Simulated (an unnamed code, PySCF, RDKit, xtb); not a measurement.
**CH2AuN: from the formula to a structure**

Given the formula CH2AuN and nothing else, which arrangement of the atoms is the most stable in the gas at 298.15 K, and what are its properties?

Plan: many cheap relaxations first (GFN2-xTB), then density-functional screening, relaxation at B3LYP-D3(BJ)/def2-SVP, vibrations and a final energy. The numbers are computed, not measured.

6 further runs of the same task are left out: 6 set aside as unsound or not needed.

## 1. Candidates

A program enumerates the bonding patterns with one Lewis structure each (two rings at most, one unusual centre or charged pair), with their diastereomers. O–O, O–halogen and N–halogen bonds and N–N–N chains are not drawn. That gives 6 candidates.

```
label             SMILES     spin
 c469          C=[N][Au]  singlet
 c609       C#[N+][AuH-]  singlet
 c678    [NH2+]=[C-][Au]  singlet
 c842         N=[CH][Au]  singlet
 c975  [CH]1=[NH+][Au-]1  singlet
 c995    [CH-]=[NH+][Au]  singlet
```

Candidates are built by distance geometry, with a force field where one applies, in up to four conformers (letters a to d). 4 starts with atoms placed at random are added, to find patterns that the rules miss.

## 2. First filter: tight binding

All 10 starts are relaxed the same way. One of them, c842a (enumerated, embedded by distance geometry and UFF), in full:

File start.xyz:

```xyz
5
c842a
C     -0.724667     0.757310     1.225260
Au    -0.363556     1.696725    -0.580993
N      0.275943     0.397501     1.928961
H      0.107091    -0.038844     2.835330
H     -1.770841     0.574477     1.597765
```

Run with:

```sh
$ xtb start.xyz --gfn 2 --opt
```

Standard output (excerpt; [...] marks lines left out):

```text
* xtb version 6.7.1
[...]
          :  # basis functions                  20          :
[...]
          :  # electrons                        22          :
[...]
          :  Hamiltonian                  GFN2-xTB          :
[...]
          :  net charge                          0          :
          :  unpaired electrons                  0          :
[...]
   *** convergence criteria satisfied after 10 iterations ***
[...]
   *** GEOMETRY OPTIMIZATION CONVERGED AFTER 7 ITERATIONS ***
[...]
   *** convergence criteria satisfied after 3 iterations ***
[...]
         ::                     SUMMARY                     ::
         :::::::::::::::::::::::::::::::::::::::::::::::::::::
         :: total energy              -9.869207688144 Eh    ::
         :: gradient norm              0.000287114895 Eh/a0 ::
         :: HOMO-LUMO gap              3.175464592610 eV    ::
         ::.................................................::
         :: SCC energy                -9.954749895943 Eh    ::
         :: -> isotropic ES            0.014823240140 Eh    ::
         :: -> anisotropic ES          0.002389065279 Eh    ::
         :: -> anisotropic XC          0.010575057092 Eh    ::
         :: -> dispersion             -0.002324283729 Eh    ::
         :: repulsion energy           0.085542207799 Eh    ::
         :: add. restraining           0.000000000000 Eh    ::
         :: total charge               0.000000000000 e     ::
         :::::::::::::::::::::::::::::::::::::::::::::::::::::
[...]
        11        2.0000           -0.3454068              -9.3990 (HOMO)
        12                         -0.2287106              -6.2235 (LUMO)
[...]
     #   Z          covCN         q      C6AA      α(0)
     1   6          2.796     0.011    27.751     8.630
     2  79          0.997     0.175   280.571    32.093
     3   7          1.804    -0.305    28.748     7.943
     4   1          0.859     0.135     1.507     1.923
     5   1          0.923    -0.016     3.352     2.863
[...]
     #   Z sym  total        # sym  WBO       # sym  WBO       # sym  WBO
 ---------------------------------------------------------------------------
     1   6      3.930 --     3      2.013     5      0.960     2      0.957
     2  79      1.056 --     1      0.957
     3   7      3.036 --     1      2.013     4      0.937
     4   1      0.982 --     3      0.937
     5   1      1.000 --     1      0.960
 ---------------------------------------------------------------------------
[...]
molecular dipole:
                 x           y           z       tot (Debye)
 q only:       -0.251       0.303      -0.594
   full:       -0.591       0.361      -0.710       2.521
molecular quadrupole (traceless):
[...]
          | TOTAL ENERGY               -9.869207688144 Eh   |
          | GRADIENT NORM               0.000287114895 Eh/α |
          | HOMO-LUMO GAP               3.175464592610 eV   |
           -------------------------------------------------
[...]
```

## 3. What the search left

10 of the 10 relaxations converged; 1 ended on a minimum already found. 9 distinct structures remain:

```
label   start     SMILES after     spin  energy (kcal/mol)        note
c609a   drawn   [CH][N][AuH] ‡  singlet                0.0            
 c892  random  [AuH].[CH][N] ‡  singlet               11.1  fell apart
 c031  random   [NH][C][AuH] ‡  singlet               11.6            
c469a   drawn        C=[N][Au]  singlet               20.1            
c842a   drawn       N=[CH][Au]  singlet               20.3            
 c351  random  [AuH].[C][NH] ‡  singlet               30.5  fell apart
 c521  random   [N][C][AuH2] ‡  singlet               36.5            
c678a   drawn  [NH2+]=[C-][Au]  singlet               57.1            
c995a   drawn  [CH-]=[NH+][Au]  singlet               58.9
```

‡ marks the bonded skeleton alone, with all bonds drawn single: no Lewis structure was assigned that passes a check against the bond lengths.

## 4. Second filter: single points

A choice of the minima (the low ones first, few conformers of a pattern, up to a cap) and the lowest that fell apart get a single point at r2SCAN-D4/def2-SVP on the tight-binding geometry. The lowest singlets are also tried as triplets at the same geometry (label ending in t). The first, c609a:

File input.yaml:

```yaml
crystal:
  periodic: [false, false, false]
  atoms:
    - {symbol: C, position_ang: [-0.025766, -0.422416, 0.502663]}
    - {symbol: Au, position_ang: [-0.891811, 1.839402, 2.217537]}
    - {symbol: N, position_ang: [-0.274326, 0.640198, 0.857210]}
    - {symbol: H, position_ang: [0.210080, -1.389178, 0.151417]}
    - {symbol: H, position_ang: [-1.370684, 2.641439, 3.313152]}
basis:
  gaussian: {orbitals: def2-SVP}
scf: {lower_state_search: off}
hamiltonian: {xc: r2scan, dispersion: d4}
```

Run with:

```sh
$ dft run input.yaml --threads 1 --pin off --max-ram 2610MiB --events-out events.jsonl --progress --plain --runs-dir runs
```

Standard output (excerpt; [...] marks lines left out):

```text
Warning: RAYON_NUM_THREADS=1 ignored (pool sized by the plan → 1); use --threads N
Functional definition: r2SCAN
  name "r2SCAN"
[...]
766 factors; their error is unknown
[...]
mean field -6249.99550583 eV, -229.6830984403 hartree, gradient 3.8e-6 eV, S^2 0.000000; 0 other end points of the search recorded, 0 dependent functions left out
reference -6249.99551789 eV, -229.6830988833 hartree; 17, 17 occupied and 53, 53 virtual orbitals, 766 factors
Total energy: -6250.01551578 eV, -229.6838337924 hartree
Checks for a lower state left out: stability, starts, cluster_reference, orbital_swaps, neighbouring_geometries, increment
```

Wall time 1.9 s (1 thread of Arm Neoverse V2, shared host).

Relative energies in kcal/mol, each column from its lowest structure that stays in one piece:

| label | SMILES | spin | GFN2-xTB | r2SCAN-D4/def2-SVP |
| --- | --- | --- | --- | --- |
| c842a | N=[CH][Au] | singlet | 20.3 | 0.0 |
| c031 | [NH][C][AuH] ‡ | singlet | 11.6 | 0.4 |
| c609a | [CH][N][AuH] ‡ | singlet | 0.0 | 3.3 |
| c469a | C=[N][Au] | singlet | 20.1 | 12.3 |
| c892 | [AuH].[CH][N] ‡ | singlet | 11.1 | 16.7 |
| c842at | N=[CH][Au] | triplet | – | 58.7 |
| c031t | [NH][C][AuH] ‡ | triplet | – | 107.7 |
| c609at | [CH][N][AuH] ‡ | triplet | – | 114.1 |

‡ marks the bonded skeleton alone, with all bonds drawn single: no Lewis structure was assigned that passes a check against the bond lengths.

## 5. Third filter: density-functional geometries

4 candidates are relaxed at B3LYP-D3(BJ)/def2-SVP (chosen among the lowest in one piece). The first, c842a:

File input.yaml:

```yaml
crystal:
  periodic: [false, false, false]
  atoms:
    - symbol: C
      position_ang: [-0.687251, 0.762738, 1.233184]
    - symbol: Au
      position_ang: [-0.417749, 1.667447, -0.538755]
    - symbol: N
      position_ang: [0.289967, 0.407255, 1.934255]
    - symbol: H
      position_ang: [0.064844, -0.046825, 2.823578]
    - symbol: H
      position_ang: [-1.725842, 0.596554, 1.554061]
basis:
  gaussian:
    orbitals: def2-SVP
magnetization:
  spin_polarized: false
  initial_magnetization: 0
hamiltonian:
  xc: {name: B3LYP}
  dispersion: d3bj
scf:
  lower_state_search: off
relax:
  f_tol: 0.003
```

Run with:

```sh
$ dft run input.yaml --threads 1 --pin off --max-ram 2610MiB --events-out events.jsonl --progress --plain --runs-dir runs
```

Standard output (excerpt; [...] marks lines left out):

```text
Warning: RAYON_NUM_THREADS=1 ignored (pool sized by the plan → 1); use --threads N
[...]
Functional definition: B3LYP
  name "B3LYP"
[...]
806 factors; integrals over basis functions are off by at most 4.4e-4 eV
[...]
mean field -6251.37658600 eV, -229.7338522003 hartree, gradient 5.9e-6 eV, S^2 0.000000; 0 other end points of the search recorded, 0 dependent functions left out
[...]
reference -6251.37679263 eV, -229.7338597939 hartree; 17, 17 occupied and 53, 53 virtual orbitals, 806 factors
relax step   1: F+E_penalty+E_count = -6251.54713175 eV  Δ(F+E_penalty+E_count) = +0.000e0 eV  max|allowed force component| = 6.369e-1 eV/Å  Δτ_max = 0.0000 Å  (16 SCF iters, accepted)
[...]
relax step   6: F+E_penalty+E_count = -6251.57765474 eV  Δ(F+E_penalty+E_count) = -1.356e-5 eV  max|allowed force component| = 5.194e-3 eV/Å  Δτ_max = 0.0012 Å  (15 SCF iters, accepted)
[...]
relax step   7: F+E_penalty+E_count = -6251.57765508 eV  Δ(F+E_penalty+E_count) = -3.391e-7 eV  max|allowed force component| = 3.481e-4 eV/Å  Δτ_max = 0.0001 Å  (9 SCF iters, accepted)
Total energy: -6251.57786181 eV, -229.7412489497 hartree
Atom 0 at    -0.669363     0.752988     1.252375 Å, force     0.000289     0.000064    -0.000138 eV/Å
Atom 1 at    -0.443529     1.657465    -0.519317 Å, force    -0.000012     0.000007    -0.000007 eV/Å
Atom 2 at     0.319664     0.406536     1.936002 Å, force     0.000107     0.000017    -0.000036 eV/Å
Atom 3 at     0.052585    -0.045847     2.821407 Å, force    -0.000036    -0.000046     0.000099 eV/Å
Atom 4 at    -1.735387     0.616027     1.515856 Å, force    -0.000348    -0.000041     0.000082 eV/Å
Dipole moment:    -0.308412    -0.066955     0.129794 e Å
Checks for a lower state left out: stability, starts, cluster_reference, orbital_swaps, neighbouring_geometries, increment
```

Wall time 14 s (1 thread of Arm Neoverse V2, shared host).

Energy change by step (eV): 0.0000, -0.0234, -0.0303, -0.0304, -0.0305, -0.0305, -0.0305.

After the run. Bond lengths: C1–Au2 2.002 Å, C1–N3 1.251 Å, N3–H4 1.030 Å, C1–H5 1.107 Å. Angles: Au2–C1–N3 121.3°, Au2–C1–H5 112.0°, N3–C1–H5 126.7°, C1–N3–H4 112.7°.

## 6. After refinement

| label | spin | r2SCAN-D4/def2-SVP (kcal/mol) | B3LYP-D3(BJ)/def2-SVP, relaxed (kcal/mol) | time |
| --- | --- | --- | --- | --- |
| c609a | singlet | 3.3 | 0.0 | 16 s |
| c031 | singlet | 0.4 | 1.5 | 16 s |
| c842a | singlet | 0.0 | 10.7 | 14 s |
| c469a | singlet | 12.3 | 21.0 | 18 s |

c609a: Bond lengths: C1–N3 1.152 Å, Au2–N3 2.123 Å, C1–H4 1.080 Å, Au2–H5 1.575 Å. Angles: C1–N3–Au2 180.0°, N3–C1–H4 180.0°, N3–Au2–H5 180.0°.

c031: Bond lengths: C1–Au2 2.026 Å, C1–N3 1.167 Å, N3–H4 1.005 Å, Au2–H5 1.614 Å. Angles: Au2–C1–N3 180.0°, C1–Au2–H5 180.0°, C1–N3–H4 180.0°.

c842a: Bond lengths: C1–Au2 2.002 Å, C1–N3 1.251 Å, N3–H4 1.030 Å, C1–H5 1.107 Å. Angles: Au2–C1–N3 121.3°, Au2–C1–H5 112.0°, N3–C1–H5 126.7°, C1–N3–H4 112.7°.

c469a: Bond lengths: C1–N3 1.263 Å, Au2–N3 1.999 Å, C1–H4 1.109 Å, C1–H5 1.103 Å. Angles: C1–N3–Au2 119.1°, N3–C1–H4 116.6°, N3–C1–H5 127.7°, H4–C1–H5 115.8°.

## 7. Are they minima? Harmonic frequencies

The lowest few in one piece go on as finalists (c469a drops out). Harmonic vibrations at B3LYP-D3(BJ)/def2-SVP test each finalist and give the zero-point energy and the thermal terms. The first, c609a:

File input.yaml:

```yaml
crystal:
  periodic: [false, false, false]
  atoms:
    - {symbol: C, position_ang: [0.000000, 0.000000, -1.639190]}
    - {symbol: Au, position_ang: [0.000000, 0.000000, 1.635373]}
    - {symbol: "N", position_ang: [0.000000, 0.000000, -0.487398]}
    - {symbol: H, position_ang: [0.000000, 0.000000, -2.719278]}
    - {symbol: H, position_ang: [0.000000, 0.000000, 3.210492]}
basis:
  gaussian:
    orbitals: def2-SVP
hamiltonian:
  xc: {name: B3LYP}
  dispersion: d3bj
scf:
  lower_state_search: off
phonons: {}
```

Run with:

```sh
$ dft run input.yaml --threads 1 --pin off --max-ram 2610MiB --events-out events.jsonl --progress --plain --runs-dir runs
```

Standard output (excerpt; [...] marks lines left out):

```text
Warning: RAYON_NUM_THREADS=1 ignored (pool sized by the plan → 1); use --threads N
[... 2 set-up lines as earlier in the session ...]
[...]
800 factors; integrals over basis functions are off by at most 5.0e-4 eV
[...]
mean field -6251.89160350 eV, -229.7527787441 hartree, gradient 6.5e-6 eV, S^2 0.000000; 0 other end points of the search recorded, 0 dependent functions left out
[...]
reference -6251.89182846 eV, -229.7527870115 hartree; 17, 17 occupied and 53, 53 virtual orbitals, 800 factors
[...]
800 factors; integrals over basis functions are off by at most 5.0e-4 eV
mean field -6251.89158553 eV, -229.7527780841 hartree, gradient 2.8e-6 eV, S^2 0.000000; 0 other end points of the search recorded, 0 dependent functions left out
[...]
reference -6251.89181050 eV, -229.7527863515 hartree; 17, 17 occupied and 53, 53 virtual orbitals, 800 factors
[...]
800 factors; integrals over basis functions are off by at most 5.0e-4 eV
[...]
reference -6251.89176312 eV, -229.7527846103 hartree; 17, 17 occupied and 53, 53 virtual orbitals, 800 factors
Total energy: -6252.04234656 eV, -229.7583184497 hartree
Atom 0 at     0.000000     0.000000    -1.639190 Å, force    -0.000000    -0.000000    -0.000931 eV/Å
Atom 1 at     0.000000     0.000000     1.635373 Å, force     0.000000     0.000000    -0.000302 eV/Å
Atom 2 at     0.000000     0.000000    -0.487398 Å, force    -0.000000    -0.000000     0.000641 eV/Å
Atom 3 at     0.000000     0.000000    -2.719278 Å, force    -0.000000    -0.000000     0.000678 eV/Å
Atom 4 at     0.000000     0.000000     3.210492 Å, force    -0.000000    -0.000000    -0.000086 eV/Å
Dipole moment:     0.000000    -0.000000    -1.399538 e Å
Vibrations: 158.63 158.63 268.21 618.32 618.32 738.60 738.60 2206.45 2250.79 3445.55 cm⁻¹, zero-point energy 0.694442 eV
Checks for a lower state left out: stability, starts, cluster_reference, orbital_swaps, neighbouring_geometries, increment
```

Run time: 48 s. Hardware: 1 thread of Arm Neoverse V2, shared host.

## 8. Zero-point energy and free-energy terms

At 298.15 K and 1 atm, ideal gas, rigid rotor and harmonic oscillator:

| label | SMILES | spin | point group | lowest mode (cm⁻¹) | zero-point (kcal/mol) | G − E (kcal/mol) |
| --- | --- | --- | --- | --- | --- | --- |
| c609a | [CH][N][AuH] ‡ | singlet | C∞v | 159 | 16.0 | -0.7 |
| c031 | [NH][C][AuH] ‡ | singlet | C∞v | 190 | 15.9 | -0.6 |
| c842a | N=[CH][Au] | singlet | Cs | 308 | 18.6 | 1.1 |

‡ marks the bonded skeleton alone, with all bonds drawn single: no Lewis structure was assigned that passes a check against the bond lengths.

## 9. The final energy

Each finalist gets a single point at CCSD(T)/def2-TZVPP.

c609a, CCSD(T)/def2-TZVPP:

File input.yaml:

```yaml
basis:
  gaussian:
    orbitals: def2-TZVPP
crystal:
  periodic: [false, false, false]
  atoms:
    - {symbol: C, position_ang: [0.000000, 0.000000, -1.639190]}
    - {symbol: Au, position_ang: [0.000000, 0.000000, 1.635373]}
    - {symbol: N, position_ang: [0.000000, 0.000000, -0.487398]}
    - {symbol: H, position_ang: [0.000000, 0.000000, -2.719278]}
    - {symbol: H, position_ang: [0.000000, 0.000000, 3.210492]}
correlation:
  method: ccsd_t
  frozen_orbitals: {Au: 0, C: 1, H: 0, "N": 1}
```

Run with:

```sh
$ dft run input.yaml --threads 1 --pin off --max-ram 2610MiB --events-out events.jsonl --progress --plain --runs-dir runs
```

Standard output (excerpt; [...] marks lines left out):

```text
Warning: RAYON_NUM_THREADS=1 ignored (pool sized by the plan → 1); use --threads N
Functional definition: HF
  name "HF"
[...]
944 factors; integrals over basis functions are off by at most 1.3e-3 eV
[...]
mean field -6212.01008894 eV, -228.2871601169 hartree, gradient 3.5e-6 eV, S^2 0.000000; 0 other end points of the search recorded, 0 dependent functions left out
2 core orbitals not correlated: weight in the atoms' cores, before any rotation towards them, 1.000 or more for the frozen orbitals, at most 0.000 for the correlated occupied ones
reference -6212.01008894 eV, -228.2871601169 hartree; 15, 15 occupied and 129, 129 virtual orbitals, 944 factors
second order -27.14661314 eV of doubles, -0.00000000 eV of singles
cycle   1  -24.95324685 eV  change     2.2e0 eV  update   1.5e-1
[...]
cycle  12  -26.00408677 eV  change    1.0e-5 eV  update   3.9e-6
perturbative correction -1.12626015 eV, -0.0413892969 hartree
Total energy: -6239.14043586 eV, -229.2841819764 hartree
```

It took 17 s on 1 thread of Arm Neoverse V2, shared host; peak memory 0.68 GiB.

## 10. c031 at CCSD(T)/def2-TZVPP

File input.yaml:

```yaml
crystal:
  periodic: [false, false, false]
  atoms:
    - symbol: C
      position_ang: [0.000000, 0.000000, -0.465646]
    - symbol: Au
      position_ang: [0.000000, 0.000000, 1.560627]
    - symbol: "N"
      position_ang: [0.000000, 0.000000, -1.632408]
    - symbol: H
      position_ang: [0.000000, 0.000000, -2.637355]
    - symbol: H
      position_ang: [0.000000, 0.000000, 3.174783]
basis:
  gaussian:
    orbitals: def2-TZVPP
correlation:
  method: ccsd_t
  frozen_orbitals: {Au: 0, C: 1, H: 0, "N": 1}
```

Run with:

```sh
$ dft run input.yaml --threads 1 --pin off --max-ram 2610MiB --events-out events.jsonl --progress --plain --runs-dir runs
```

Standard output (excerpt; [...] marks lines left out):

```text
Warning: RAYON_NUM_THREADS=1 ignored (pool sized by the plan → 1); use --threads N
[... 2 set-up lines as earlier in the session ...]
[...]
946 factors; integrals over basis functions are off by at most 1.3e-3 eV
[...]
mean field -6211.96516701 eV, -228.2855092662 hartree, gradient 7.6e-6 eV, S^2 0.000000; 0 other end points of the search recorded, 0 dependent functions left out
2 core orbitals not correlated: weight in the atoms' cores, before any rotation towards them, 1.000 or more for the frozen orbitals, at most 0.000 for the correlated occupied ones
reference -6211.96516701 eV, -228.2855092662 hartree; 15, 15 occupied and 129, 129 virtual orbitals, 946 factors
second order -27.14155319 eV of doubles, -0.00000000 eV of singles
cycle   1  -24.95466623 eV  change     2.2e0 eV  update   1.5e-1
[...]
cycle  12  -25.97954446 eV  change    3.7e-6 eV  update   4.2e-6
perturbative correction -1.15612992 eV, -0.0424869911 hartree
Total energy: -6239.10084139 eV, -229.2827269068 hartree
```

It took 16 s on 1 thread of Arm Neoverse V2, shared host; peak memory 0.68 GiB.

## 11. Putting it together

Energies in kcal/mol from c609a; G adds the thermal terms to the CCSD(T)/def2-TZVPP energy. The columns left of the relaxed level are at the tight-binding geometries.

| label | SMILES | spin | GFN2-xTB | r2SCAN-D4/def2-SVP | B3LYP-D3(BJ)/def2-SVP | HF/def2-TZVPP | MP2/def2-TZVPP | CCSD(T)/def2-TZVPP | G | share at equilibrium | T1 |
| --- | --- | --- | --- | --- | --- | --- | --- | --- | --- | --- | --- |
| c609a | [CH][N][AuH] ‡ | singlet | 0.0 | 0.0 | 0.0 | 0.0 | 0.0 | 0.0 | 0.0 | 83.7 % | 0.017 |
| c031 | [NH][C][AuH] ‡ | singlet | 11.6 | -2.8 | 1.5 | 1.0 | 1.2 | 0.9 | 1.0 | 16.3 % | 0.017 |
| c842a | N=[CH][Au] | singlet | 20.3 | -3.3 | 10.7 | 18.4 | 19.1 | 15.7 | 17.5 | < 0.1 % | 0.027 |

‡ marks the bonded skeleton alone, with all bonds drawn single: no Lewis structure was assigned that passes a check against the bond lengths.

Lowest found: c609a, `[CH][N][AuH]` ‡, a singlet of point group C∞v. Bond lengths: C1–N3 1.152 Å, Au2–N3 2.123 Å, C1–H4 1.080 Å, Au2–H5 1.575 Å. Angles: C1–N3–Au2 180.0°, N3–C1–H4 180.0°, N3–Au2–H5 180.0°.

```xyz
5

C     0.0000    0.0000   -1.6392
Au    0.0000    0.0000    1.6354
N     0.0000    0.0000   -0.4874
H     0.0000    0.0000   -2.7193
H     0.0000    0.0000    3.2105
```

‡ marks the bonded skeleton alone, with all bonds drawn single: no Lewis structure was assigned that passes a check against the bond lengths.

## 12. Density, orbitals and dipole (PBE0/def2-TZVPD)

File input.yaml:

```yaml
basis:
  gaussian:
    orbitals: def2-TZVPD
crystal:
  periodic: [false, false, false]
  atoms:
    - symbol: C
      position_ang: [0.000000, 0.000000, -1.639190]
    - symbol: Au
      position_ang: [0.000000, 0.000000, 1.635373]
    - symbol: "N"
      position_ang: [0.000000, 0.000000, -0.487398]
    - symbol: H
      position_ang: [0.000000, 0.000000, -2.719278]
    - symbol: H
      position_ang: [0.000000, 0.000000, 3.210492]
hamiltonian:
  xc: pbe0
output:
  forces: true
  orbitals: {seedname: orbitals}
```

Run with:

```sh
$ dft run input.yaml --threads 1 --pin off --max-ram 2610MiB --events-out events.jsonl --progress --plain --runs-dir runs
```

Standard output (excerpt; [...] marks lines left out):

```text
Warning: RAYON_NUM_THREADS=1 ignored (pool sized by the plan → 1); use --threads N
Functional definition: PBE0
  name "PBE0"
[...]
866 factors; their error is unknown
[...]
mean field -6250.30252378 eV, -229.6943811417 hartree, gradient 8.8e-6 eV, S^2 0.000000; 0 other end points of the search recorded, 0 dependent functions left out
[...]
reference -6250.30255389 eV, -229.6943822482 hartree; 17, 17 occupied and 118, 118 virtual orbitals, 866 factors
Total energy: -6250.30255389 eV, -229.6943822482 hartree
Atom 0 at     0.000000     0.000000    -1.639190 Å, force    -0.000000    -0.000000     0.930468 eV/Å
Atom 1 at     0.000000     0.000000     1.635373 Å, force    -0.000000    -0.000000    -0.245446 eV/Å
Atom 2 at     0.000000     0.000000    -0.487398 Å, force     0.000000     0.000000    -0.915635 eV/Å
Atom 3 at     0.000000     0.000000    -2.719278 Å, force     0.000000     0.000000     0.399463 eV/Å
Atom 4 at     0.000000     0.000000     3.210492 Å, force     0.000000     0.000000    -0.168850 eV/Å
Dipole moment:     0.000000     0.000000    -1.407136 e Å
```

Wall time 4.5 s (1 thread of Arm Neoverse V2, shared host).

[end of part 1 of 2]
